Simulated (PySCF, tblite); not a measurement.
# C7H13BFN: geometry, infrared bands and NMR shifts

Aim: predict the infrared bands and NMR shifts of C7H13BFN (`CC#[N+][BH2-][C@@H]1CCC[C@H]1F`).

The runs use tblite 0.8.0 and PySCF 2.14.0, with density-fitted response routines of our own; the level of theory stands in each step. All values are computed, except where a source is named. Atoms are numbered from 0 throughout.

### Step 1. The starting structure

23 atoms, charge 0, multiplicity 1; geometry from: force field or distance geometry start.

Bonds of the start (Å): C0–C1 1.49, C1–N2 1.15, N2–B3 1.50, B3–C4 1.57, C4–C5 1.54, C5–C6 1.52, C6–C7 1.54, C7–C8 1.52, C8–F9 1.40, C8–C4 1.52, C0–H10 1.12, C0–H11 1.09, C0–H12 1.10, B3–H13 1.19, B3–H14 1.20, C4–H15 1.08, C5–H16 1.11, C5–H17 1.09, C6–H18 1.09, C6–H19 1.13, C7–H20 1.13, C7–H21 1.10, C8–H22 1.11.

### Step 2. Relaxing the molecule with GFN2-xTB

Job settings and geometry (Å):

```
{"job": {"kind": "relax", "xc": "GFN2-xTB", "basis": "xTB"}, "charge": 0, "multiplicity": 1}
C      4.402000    -0.290700     0.228700
C      2.963300     0.097900     0.160100
N      1.851200     0.391200     0.146300
B      0.410400     0.810200     0.090500
C     -0.402100    -0.384100    -0.524100
C     -1.517700     0.277900    -1.360000
C     -2.442400     0.878400    -0.317200
C     -2.255800     0.021900     0.944200
C     -1.256800    -1.055800     0.536700
F     -2.037700    -2.086700     0.007400
H      5.033500     0.634800     0.300200
H      4.642800    -0.852900    -0.668800
H      4.552600    -0.814500     1.189900
H      0.290500     1.767500    -0.610800
H     -0.001900     1.079600     1.184000
H      0.160900    -1.127100    -1.074100
H     -1.024200     1.112900    -1.904100
H     -2.004800    -0.433200    -2.034000
H     -3.476300     0.908100    -0.656600
H     -2.080800     1.893600     0.006900
H     -3.260900    -0.444600     1.172000
H     -1.894100     0.615900     1.798300
H     -0.656400    -1.427500     1.394500
```

Command:

```console
$ OMP_NUM_THREADS=1 python probes_run.py task.json out
```

One launch serves the whole session: the jobs run in the order shown.

What it wrote:

```text
step      E/eV     max force
  0    -829.06712    1.983
  1    -829.28972    2.877
  2    -829.31246    4.752
  3    -829.48164    0.684
  4    -829.54756    0.776
  5    -829.64021    1.013
  6    -829.67642    0.538
  7    -829.70339    0.307
  8    -829.71535    0.404
  9    -829.72877    0.288
 10    -829.74067    0.255
 11    -829.75352    0.274
 12    -829.76504    0.300
 13    -829.77472    0.229
 14    -829.78212    0.186
 15    -829.78814    0.172
 16    -829.79355    0.196
 17    -829.79907    0.195
 18    -829.80426    0.146
 19    -829.80845    0.166
 20    -829.81177    0.160
 21    -829.81465    0.116
 22    -829.81728    0.094
 23    -829.81961    0.095
 24    -829.82148    0.089
 25    -829.82306    0.097
 26    -829.82459    0.099
 27    -829.82611    0.085
 28    -829.82765    0.098
 29    -829.82934    0.104
 30    -829.83128    0.114
 31    -829.83353    0.122
 32    -829.83608    0.132
 33    -829.83884    0.135
 34    -829.84159    0.117
 35    -829.84416    0.098
 36    -829.84645    0.097
 37    -829.84853    0.091
 38    -829.85062    0.087
 39    -829.85263    0.110
 40    -829.85422    0.104
 41    -829.85535    0.065
 42    -829.85617    0.074
 43    -829.85696    0.086
 44    -829.85787    0.085
 45    -829.85883    0.078
 46    -829.85982    0.079
 47    -829.86090    0.089
 48    -829.86183    0.086
 49    -829.86349    0.088
 50    -829.86533    0.116
 51    -829.86676    0.091
 52    -829.86763    0.125
 53    -829.86917    0.098
 54    -829.87056    0.080
 55    -829.87217    0.100
 56    -829.87384    0.105
 57    -829.87563    0.097
 58    -829.87700    0.072
 59    -829.87791    0.055
 60    -829.87851    0.102
 61    -829.87922    0.089
 62    -829.87998    0.064
 63    -829.88119    0.054
 64    -829.88161    0.048
 65    -829.88245    0.061
 66    -829.88310    0.052
 67    -829.88396    0.064
 68    -829.88475    0.065
 69    -829.88547    0.062
 70    -829.88616    0.048
 71    -829.88695    0.055
 72    -829.88769    0.054
 73    -829.88821    0.040
 74    -829.88852    0.047
 75    -829.88881    0.051
 76    -829.88921    0.038
 77    -829.88959    0.034
 78    -829.88989    0.032
 79    -829.89009    0.034
 80    -829.89028    0.035
 81    -829.89048    0.029
 82    -829.89073    0.032
 83    -829.89101    0.042
 84    -829.89132    0.056
 85    -829.89170    0.059
 86    -829.89216    0.048
 87    -829.89273    0.052
 88    -829.89340    0.049
 89    -829.89421    0.061
 90    -829.89522    0.065
 91    -829.89648    0.076
 92    -829.89781    0.076
 93    -829.89903    0.075
 94    -829.90023    0.127
 95    -829.89947    0.269
 96    -829.90241    0.139
 97    -829.90331    0.111
 98    -829.90496    0.152
 99    -829.90547    0.096
100    -829.90615    0.135
101    -829.90711    0.172
102    -829.90820    0.112
103    -829.90933    0.059
104    -829.91018    0.052
105    -829.91069    0.096
106    -829.91113    0.051
107    -829.91154    0.036
108    -829.91203    0.038
109    -829.91231    0.046
110    -829.91278    0.042
111    -829.91318    0.045
112    -829.91373    0.051
113    -829.91434    0.059
114    -829.91502    0.079
115    -829.91567    0.076
116    -829.91648    0.065
117    -829.91745    0.059
118    -829.91851    0.058
119    -829.91957    0.067
120    -829.92041    0.077
121    -829.92109    0.057
122    -829.92170    0.054
123    -829.92230    0.045
124    -829.92280    0.037
125    -829.92318    0.044
126    -829.92349    0.036
127    -829.92378    0.031
128    -829.92412    0.038
129    -829.92456    0.046
130    -829.92504    0.044
131    -829.92555    0.047
132    -829.92605    0.053
133    -829.92661    0.089
134    -829.92733    0.128
135    -829.92832    0.154
136    -829.92956    0.153
137    -829.93095    0.120
138    -829.93245    0.075
139    -829.93415    0.082
140    -829.93584    0.134
141    -829.93790    0.111
142    -829.94017    0.114
143    -829.94295    0.117
144    -829.94440    0.092
145    -829.94695    0.141
146    -829.94927    0.106
147    -829.95006    0.136
148    -829.95137    0.070
149    -829.95219    0.127
150    -829.95284    0.056
151    -829.95332    0.118
152    -829.95376    0.068
153    -829.95436    0.042
154    -829.95460    0.031
155    -829.95491    0.038
156    -829.95522    0.038
157    -829.95554    0.040
158    -829.95580    0.051
159    -829.95610    0.048
160    -829.95649    0.049
161    -829.95693    0.063
162    -829.95735    0.064
163    -829.95768    0.048
164    -829.95795    0.036
165    -829.95825    0.036
166    -829.95864    0.045
167    -829.95906    0.103
168    -829.95942    0.061
169    -829.95988    0.088
170    -829.96022    0.036
171    -829.96052    0.039
172    -829.96085    0.030
173    -829.96110    0.032
174    -829.96133    0.043
175    -829.96159    0.039
176    -829.96195    0.071
177    -829.96246    0.062
178    -829.96309    0.060
179    -829.96377    0.063
180    -829.96444    0.075
181    -829.96527    0.076
182    -829.96645    0.067
183    -829.96780    0.072
184    -829.96929    0.089
185    -829.97082    0.076
186    -829.97217    0.103
187    -829.97332    0.094
188    -829.97446    0.112
189    -829.97564    0.080
190    -829.97685    0.114
191    -829.97753    0.099
192    -829.97810    0.060
193    -829.97867    0.052
194    -829.97911    0.054
195    -829.97981    0.072
196    -829.98033    0.068
197    -829.98082    0.055
198    -829.98152    0.066
199    -829.98221    0.064
200    -829.98274    0.041
201    -829.98320    0.100
202    -829.98388    0.067
203    -829.98472    0.063
204    -829.98513    0.037
205    -829.98517    0.084
206    -829.98565    0.063
207    -829.98591    0.040
208    -829.98625    0.040
209    -829.98671    0.102
210    -829.98721    0.072
211    -829.98802    0.059
212    -829.98895    0.083
213    -829.98993    0.076
214    -829.99075    0.100
215    -829.99068    0.115
216    -829.99181    0.131
217    -829.99275    0.058
218    -829.99345    0.050
219    -829.99423    0.201
220    -829.99563    0.058
221    -829.99665    0.070
222    -829.99039    0.408
223    -829.99820    0.054
224    -829.99906    0.058
225    -829.99171    0.469
226    -830.00030    0.037
227    -830.00107    0.044
228    -829.99134    0.503
229    -830.00207    0.036
230    -830.00271    0.042
231    -829.99713    0.402
232    -830.00381    0.044
233    -830.00448    0.053
234    -829.99929    0.385
235    -830.00559    0.050
236    -830.00625    0.056
237    -830.00415    0.287
238    -830.00755    0.053
239    -830.00818    0.054
240    -830.00704    0.237
241    -830.00952    0.048
242    -830.01010    0.046
243    -830.01063    0.157
244    -830.01200    0.048
245    -830.01268    0.052
246    -830.01346    0.176
247    -830.01499    0.069
248    -830.01578    0.077
249    -830.01385    0.271
250    -830.01697    0.067
251    -830.01754    0.059
252    -830.01748    0.169
253    -830.01880    0.035
254    -830.01914    0.034
255    -830.01961    0.044
256    -830.01980    0.032
257    -830.02002    0.033
258    -830.02019    0.039
259    -830.02039    0.039
260    -830.02053    0.029
261    -830.02070    0.023
262    -830.02088    0.021
263    -830.02101    0.025
264    -830.02115    0.027
265    -830.02126    0.020
266    -830.02133    0.016
267    -830.02137    0.013
268    -830.02139    0.011
269    -830.02140    0.009
```

Step by step: (not every step is listed)

| step | energy from step 0 (eV) | largest force (eV/Å) |
| --- | --- | --- |
| 0 | 0.0000 | 1.9833 |
| 1 | -0.2226 | 2.8774 |
| 2 | -0.2453 | 4.7518 |
| 3 | -0.4145 | 0.6843 |
| 4 | -0.4804 | 0.7757 |
| 5 | -0.5731 | 1.0135 |
| 6 | -0.6093 | 0.5382 |
| 7 | -0.6363 | 0.3066 |
| 8 | -0.6482 | 0.4037 |
| 33 | -0.7717 | 0.1348 |
| 58 | -0.8099 | 0.0723 |
| 83 | -0.8239 | 0.0424 |
| 108 | -0.8449 | 0.0378 |
| 133 | -0.8595 | 0.0891 |
| 158 | -0.8887 | 0.0506 |
| 183 | -0.9007 | 0.0720 |
| 208 | -0.9191 | 0.0402 |
| 233 | -0.9374 | 0.0530 |
| 258 | -0.9531 | 0.0394 |
| 264 | -0.9540 | 0.0271 |
| 265 | -0.9541 | 0.0202 |
| 266 | -0.9542 | 0.0157 |
| 267 | -0.9543 | 0.0128 |
| 268 | -0.9543 | 0.0115 |
| 269 | -0.9543 | 0.0085 |

Close pairs (by a distance rule), those that changed most:

| bond | before (Å) | after (Å) | change (Å) |
| --- | --- | --- | --- |
| B3–C4 | 1.570 | 1.647 | +0.077 |
| C0–C1 | 1.492 | 1.428 | -0.064 |
| C7–H20 | 1.131 | 1.090 | -0.041 |
| C6–H19 | 1.125 | 1.089 | -0.036 |
| C0–H10 | 1.123 | 1.090 | -0.033 |
| N2–B3 | 1.502 | 1.474 | -0.027 |
| C5–H16 | 1.112 | 1.091 | -0.021 |
| C8–H22 | 1.111 | 1.096 | -0.015 |

The end geometry stands in the next job.

### Step 3. Vibrational analysis with GFN2-xTB

Job settings and geometry (Å):

```
{"job": {"kind": "ir", "xc": "GFN2-xTB", "basis": "xTB"}, "charge": 0, "multiplicity": 1}
C      3.673947    -1.181135     0.496655
C      2.768182    -0.185267     0.019722
N      2.029035     0.610454    -0.354269
B      0.882828     1.445931    -0.756673
C     -0.398790     0.421417    -0.612759
C     -1.761290     1.058266    -0.883993
C     -2.750384     0.033409    -0.328963
C     -2.085049    -0.458559     0.961707
C     -0.582938    -0.179369     0.783709
F      0.157410    -1.354572     0.920938
H      4.467502    -0.719977     1.084390
H      4.112610    -1.718016    -0.344216
H      3.117714    -1.882375     1.120022
H      1.075680     1.788746    -1.879406
H      0.841006     2.353370     0.015173
H     -0.282044    -0.425257    -1.298982
H     -1.845518     1.998743    -0.337076
H     -1.913658     1.261485    -1.942307
H     -2.858227    -0.790817    -1.036108
H     -3.737902     0.455570    -0.145690
H     -2.248372    -1.522665     1.130930
H     -2.467476     0.084804     1.825783
H     -0.199017     0.478673     1.571490
```

What it wrote:

```text
mode    cm-1     km/mol
  1      41.1      6.59
  2      49.4      4.66
  3      54.3      3.79
  4      62.2      1.17
  5     153.5      0.19
  6     164.3      1.26
  7     207.0      0.98
  8     273.5      3.06
  9     319.6      3.10
 10     336.5      0.22
 11     372.7      6.75
 12     387.4      4.99
 13     469.9      3.49
 14     543.9      1.44
 15     607.6      3.23
 16     717.0      7.26
 17     751.5      3.17
 18     809.7      3.54
 19     867.8     12.54
 20     894.1      7.34
 21     927.2      3.43
 22     971.6     18.28
 23     980.1      6.62
 24     993.9     19.12
 25     997.9     12.42
 26    1005.7     12.54
 27    1017.0      7.81
 28    1032.9     39.57
 29    1073.5    142.14
 30    1084.7     16.94
 31    1108.9      7.20
 32    1125.4     12.77
 33    1150.8     15.22
 34    1166.8      4.88
 35    1184.7     23.33
 36    1214.4      0.77
 37    1224.7      3.37
 38    1255.9      1.70
 39    1295.4      4.78
 40    1301.6      1.11
 41    1313.4      2.84
 42    1321.0      1.91
 43    1333.8     12.56
 44    1364.7     30.16
 45    1408.7     14.57
 46    1411.4     15.75
 47    1474.6      0.82
 48    1490.8      0.18
 49    1502.3      0.20
 50    2390.8     33.02
 51    2436.7    169.74
 52    2463.1    185.73
 53    2913.6     19.51
 54    2925.7     71.42
 55    2972.4      0.37
 56    2984.0     27.52
 57    2995.2     85.55
 58    3001.6     91.02
 59    3004.9      0.53
 60    3008.1      2.70
 61    3009.3     44.19
 62    3011.8      2.47
 63    3015.2     59.64
```

The strongest bands and the atoms that carry them (share of the mass-weighted mode):

| cm⁻¹ | km/mol | atoms |
| --- | --- | --- |
| 1074 | 142.1 | N2 32 %, C0 26 %, C1 15 % |
| 2437 | 169.7 | H14 85 % |
| 2463 | 185.7 | H13 87 % |
| 2926 | 71.4 | H15 84 % |
| 2995 | 85.5 | H21 46 %, H18 27 %, H19 12 % |
| 3002 | 91.0 | H19 63 %, H20 13 %, H21 11 % |
| 3009 | 44.2 | H20 73 %, H21 14 % |
| 3015 | 59.6 | H17 86 % |

### Step 4. Nuclear shieldings: PBE0/pcSseg-1

Same as in step 3 but for these lines:

```diff
@@ -1,2 +1,2 @@
-{"job": {"kind": "ir", "xc": "GFN2-xTB", "basis": "xTB"}, "charge": 0, "multiplicity": 1}
+{"job": {"kind": "nmr", "xc": "PBE0", "basis": "pcSseg-1"}, "charge": 0, "multiplicity": 1}
 C      3.673947    -1.181135     0.496655
```

With the program's defaults for keys left out, this is: GIAO PBE0/pcSseg-1 NMR shielding, non-relativistic, gas phase.

What it wrote:

```text
coarse grid: 18896 points
cycle   1  E = -453.2334164531  dE =  1.341e+00  |g| = 6.953e-01  |ddm| = 4.184e+00
cycle   2  E = -453.0301510281  dE =  2.033e-01  |g| = 1.199e+00  |ddm| = 1.565e+00
cycle   3  E = -453.3416864666  dE = -3.115e-01  |g| = 2.575e-01  |ddm| = 9.841e-01
cycle   4  E = -453.3540092005  dE = -1.232e-02  |g| = 8.088e-02  |ddm| = 1.806e-01
cycle   5  E = -453.3552291015  dE = -1.220e-03  |g| = 1.789e-02  |ddm| = 5.992e-02
cycle   6  E = -453.3553096401  dE = -8.054e-05  |g| = 3.650e-03  |ddm| = 1.775e-02
cycle   7  E = -453.3553124417  dE = -2.802e-06  |g| = 1.114e-03  |ddm| = 3.973e-03
final grid: 182096 points
cycle   8  E = -453.4202860148  dE = -6.916e-05  |g| = 9.492e-03  |ddm| = 3.991e-02
cycle   9  E = -453.4202734955  dE =  1.252e-05  |g| = 1.237e-02  |ddm| = 1.881e-02
cycle  10  E = -453.4203080707  dE = -3.458e-05  |g| = 2.041e-03  |ddm| = 1.066e-02
cycle  11  E = -453.4203088260  dE = -7.554e-07  |g| = 7.378e-04  |ddm| = 1.660e-03
cycle  12  E = -453.4203089312  dE = -1.052e-07  |g| = 2.520e-04  |ddm| = 5.568e-04
cycle  13  E = -453.4203089431  dE = -1.195e-08  |g| = 4.839e-05  |ddm| = 1.632e-04
cycle  14  E = -453.4203089436  dE = -4.291e-10  |g| = 1.138e-05  |ddm| = 4.965e-05
converged SCF energy = -453.4203089436

GIAO shielding tensors (ppm)
atom      isotropic    diamagn.    paramagn.     s11        s22        s33       span
  0 C      184.701     249.471     -64.770    175.761    177.691    200.651     24.890
  1 C       67.583     274.235    -206.652    -23.336    -19.637    245.721    269.057
  2 N       35.248     332.927    -297.680   -115.236   -109.820    330.799    446.036
  3 B      131.657     189.471     -57.814    119.791    132.942    142.237     22.446
  4 C      141.114     251.742    -110.628    122.391    144.454    156.497     34.106
  5 C      151.299     248.281     -96.982    122.483    160.548    170.867     48.385
  6 C      158.056     249.279     -91.223    137.459    161.507    175.204     37.745
  7 C      149.652     250.490    -100.838    117.401    156.971    174.583     57.182
  8 C       77.661     245.350    -167.689     36.990     73.177    122.817     85.828
  9 F      375.834     480.905    -105.071    349.634    376.663    401.204     51.570
 10 H       29.482      24.699       4.783     24.520     26.872     37.053     12.533
 11 H       29.455      26.212       3.243     24.554     27.048     36.764     12.210
 12 H       29.107      30.944      -1.838     23.356     28.969     34.995     11.638
 13 H       29.675      29.921      -0.246     25.570     30.270     33.184      7.614
 14 H       29.968      31.068      -1.100     26.297     30.629     32.980      6.683
 15 H       30.622      35.861      -5.239     27.967     30.036     33.863      5.896
 16 H       30.643      31.826      -1.183     25.733     29.736     36.461     10.728
 17 H       29.890      30.802      -0.912     24.859     28.165     36.646     11.787
 18 H       29.979      31.012      -1.033     25.842     27.596     36.501     10.659
 19 H       30.122      29.140       0.981     25.379     27.194     37.792     12.413
 20 H       29.765      31.088      -1.323     25.535     28.242     35.519      9.984
 21 H       29.621      30.940      -1.319     24.696     28.242     35.925     11.229
 22 H       26.602      34.259      -7.658     24.529     27.311     27.964      3.435
```

Run time: 96 s. Hardware: 1 thread of Arm Neoverse N1, shared host; peak memory 1.1 GiB.

The references, computed at this level on geometries of the same kind, shield at (ppm): ¹H TMS 31.72, ¹³C TMS 186.9, ¹⁹F CFCl3 170.9, ¹⁵N NH3 267.7, ¹¹B BF3·OEt2 100.1. Their shielding less the atom's gives the shift. The references are single molecules in the gas phase, so shifts against H2O, NH3, PH3, H3PO4 or CFCl3 are not on the usual liquid scales and can be off by tens of ppm. Atoms listed in one row are averaged.

| atoms | environment | σ (ppm) | δ (ppm) | δ scaled to CDCl3 |
| --- | --- | --- | --- | --- |
| C1 | nitrilium-type carbon | 67.6 | 119.3 | 114.6 |
| C8 | sp3 CH bonded to F | 77.7 | 109.3 | 104.7 |
| C4 | sp3 CH bonded to B | 141.1 | 45.8 | 42.8 |
| C7 | sp3 CH2 in a ring | 149.7 | 37.3 | 34.5 |
| C5 | sp3 CH2 in a ring | 151.3 | 35.6 | 32.9 |
| C6 | sp3 CH2 in a ring | 158.1 | 28.9 | 26.3 |
| C0 | methyl carbon α to a nitrile | 184.7 | 2.2 | 0.3 |
| H22 | hydrogen on an sp3 CH bonded to F | 26.60 | 5.12 | 4.93 |
| H10, H11, H12 | hydrogen on a methyl carbon α to a nitrile | 29.35 | 2.37 | 2.34 |
| H21 | hydrogen on an sp3 CH2 in a ring | 29.62 | 2.10 | 2.08 |
| H13 | hydrogen on a boron bonded to C, N | 29.67 | 2.04 | – |
| H20 | hydrogen on an sp3 CH2 in a ring | 29.76 | 1.95 | 1.95 |
| H17 | hydrogen on an sp3 CH2 in a ring | 29.89 | 1.83 | 1.83 |
| H14 | hydrogen on a boron bonded to C, N | 29.97 | 1.75 | – |
| H18 | hydrogen on an sp3 CH2 in a ring | 29.98 | 1.74 | 1.74 |
| H19 | hydrogen on an sp3 CH2 in a ring | 30.12 | 1.60 | 1.61 |
| H15 | hydrogen on an sp3 CH bonded to B | 30.62 | 1.09 | 1.14 |
| H16 | hydrogen on an sp3 CH2 in a ring | 30.64 | 1.07 | 1.12 |
| N2 | donor nitrogen of a Lewis adduct | 35.2 | 232.5 | – |
| B3 | boron bonded to C, N, 2 H | 131.7 | -31.6 | – |
| F9 | fluorine on an sp3 carbon | 375.8 | -204.9 | – |

The scaled column applies a straight-line fit of computed shieldings to shifts measured in CDCl3, and one for carbons that bear F (root-mean-square error 0.16 ppm for H, 1.9 ppm for C).

Charges from the same density, by scheme (e):

| atoms | Mulliken | IAO | Hirshfeld | ESP fit |
| --- | --- | --- | --- | --- |
| C0 | -0.18 | -0.46 | -0.07 | -0.58 |
| C1 | 0.19 | 0.23 | 0.18 | 0.38 |
| N2 | -0.30 | 0.03 | 0.00 | -0.07 |
| B3 | 0.16 | -0.26 | -0.05 | -0.29 |
| C4 | -0.44 | -0.22 | -0.10 | 0.21 |
| C5 | -0.17 | -0.25 | -0.07 | -0.17 |
| C6 | -0.21 | -0.26 | -0.07 | -0.03 |
| C7 | -0.19 | -0.29 | -0.08 | -0.26 |
| C8 | 0.18 | 0.18 | 0.06 | 0.36 |
| F9 | -0.37 | -0.36 | -0.14 | -0.34 |

Mayer bond orders: C0–C1 1.05, C1–N2 2.62, N2–B3 0.72, B3–C4 0.82, C4–C5 1.02, C5–C6 1.03, C6–C7 1.04, C7–C8 1.02, C8–F9 0.81, C8–C4 1.01.

Ring of atoms C4, C5, C6, C7, C8: NICS(0) -4.6, NICS(1) -3.9, NICS(1)zz -2.6 ppm (means of both faces).

### Step 5. Summary of results

| quantity | value |
| --- | --- |
| strongest single infrared mode (GFN2-xTB) | 2463 cm⁻¹, 186 km/mol |
| zero-point energy (GFN2-xTB) | 118.6 kcal/mol |
| ¹³C shifts against TMS (PBE0/pcSseg-1) | 119.3, 109.3, 45.8, 37.3, 35.6, 28.9, 2.2 ppm |
| ¹H shifts against TMS (PBE0/pcSseg-1, means over atoms taken as alike) | 5.12, 2.37, 2.10, 2.04, 1.95, 1.83, 1.75, 1.74, 1.60, 1.09, 1.07 ppm |
| ¹⁵N shifts against NH3 (PBE0/pcSseg-1) | 232.5 ppm |
| ¹¹B shifts against BF3·OEt2 (PBE0/pcSseg-1) | -31.6 ppm |
| ¹⁹F shifts against CFCl3 (PBE0/pcSseg-1) | -204.9 ppm |

In words: Over 269 steps the energy fell by 0.954 eV; of the close pairs, B3–C4 changed most, 1.570 to 1.647 Å. No mode is imaginary among the 63: a minimum at this level. The strongest single mode, at 2463 cm⁻¹, moves mainly H13. Unscaled tight-binding wavenumbers are off by several per cent, some by more. Its intensities can rank the bands wrongly. H22 (hydrogen on an sp3 CH bonded to F) lies farthest downfield among hydrogen, at 5.12 ppm; its carbon carries F, hence the downfield position. At PBE0/pcSseg-1: The widest tensor belongs to N2: span 446 ppm, with a paramagnetic part of -298 ppm.
